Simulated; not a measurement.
# Be2N3: a trial structure relaxed

Where does Be2N3 go from the start given, Ga3Ni2 type (P-3m1, No. 164)?

Computed with an electronic-structure code (DFT PBE, scalar-relativistic, plane waves, PAW, unless a step's input says otherwise).

1 further run of the same task is left out (set aside as unsound or not needed).

### Step 1. The starting structure

Symmetry: P-3m1, No. 164, trigonal system. Conventional cell: a = 3.219 Å, b = 3.219 Å, c = 3.887 Å, α = 90.00°, β = 90.00°, γ = 120.00°. Around Be (site symmetry 3m) lie 8 N at 1.89 to 2.07 Å and 3 Be at 2.15 Å. Around N (site symmetry -3m) lie 6 Be at 1.93 Å. N (site symmetry 3m) has 5 Be at 1.89 to 2.07 Å as nearest neighbours.

Coordinates:

```xyz
5
Lattice="3.2189 0.0000 0.0000 -1.6095 2.7877 0.0000 0.0000 0.0000 3.8866" Properties=species:S:1:pos:R:3 pbc="T T T"
Be    0.0000    1.8585    0.5363
Be    1.6095    0.9292    3.3502
N     0.0000    0.0000    0.0000
N     0.0000    1.8585    2.4291
N     1.6095    0.9292    1.4575
```

### Step 2. Quick check of gap, pressure and forces

Contents of input.yaml:

```yaml
crystal:
  lattice:
    - [3.2189302515, 0.0, 0.0]
    - [-1.6094651257, 2.7876753708, 0.0]
    - [0.0, 0.0, 3.8865614285]
  atoms:
    - { symbol: Be, position: [0.3333333333, 0.6666666667, 0.138] }
    - { symbol: Be, position: [0.6666666667, 0.3333333333, 0.862] }
    - { symbol: "N", position: [0.0, 0.0, 0.0] }
    - { symbol: "N", position: [0.3333333333, 0.6666666667, 0.625] }
    - { symbol: "N", position: [0.6666666667, 0.3333333333, 0.375] }
basis:
  ecutwfc: 420
kpoints:
  mp_grid: { grid: [6, 6, 6] }
hamiltonian:
  xc: pbe
scf:
  occupations: { method: gaussian, width: 0.1 }
  lower_state_search: "off"
output:
  forces: true
  stress: true
  eigenvalues: true
```

Launch:

```
dft run input.yaml --threads 1 --pin off --max-ram 2560MiB --backend cpu --events-out ev --progress --plain --runs-dir out
```

Log (excerpt; [...] marks lines left out):

```text
[...]
SCF converged after 6 iterations
Free energy (F): -1331.568186 eV
[...]
E sigma→0 (E₀):  -1331.565659 eV
Entropy (-TS):   -0.005054 eV (-1.011 meV/atom)
Fermi energy:    9.259304 eV
[...]
--- Forces (eV/Å), atoms counted from 1 ---
  atom   1  Be     0.00000000     0.00000000     1.52113297
  atom   2  Be     0.00000000    -0.00000000    -1.52113297
  atom   3  N     -0.00000000    -0.00000000     0.00000000
  atom   4  N     -0.00000000     0.00000000    -1.55814181
  atom   5  N      0.00000000    -0.00000000     1.55814181
[...]
--- Stress (GPa, compression-positive) ---
        0.955204       0.000000       0.000000
       -0.000000       0.955204      -0.000000
        0.000000      -0.000000       2.286919
  P = ⅓ Tr σ = 1.3991 GPa (13.991 kbar)
--- Band table (eV; the first three rows and the last of 34) ---
  k-point 0: bands = ["-9.7411", "-4.3276", "-2.9785", "4.7428", "5.1335", "5.1335", "5.7634", "5.7634", "5.8491", "9.7819", "9.9078", "9.9078", "15.2395", "15.2395", "16.3911"]
[...]
```

Run time: 1.6 s. Hardware: 1 thread of Intel Xeon Platinum 8259CL at 2.50GHz (Skylake/Cascade Lake), shared host; peak memory 0.32 GiB.

From the probe: pressure 1.4 GPa, largest force 1.56 eV/Å, gap on this mesh none (metal). With stress or forces this large, a rough relaxation on a coarse mesh goes ahead of the careful one.

(Continued in part 2 of 3.)
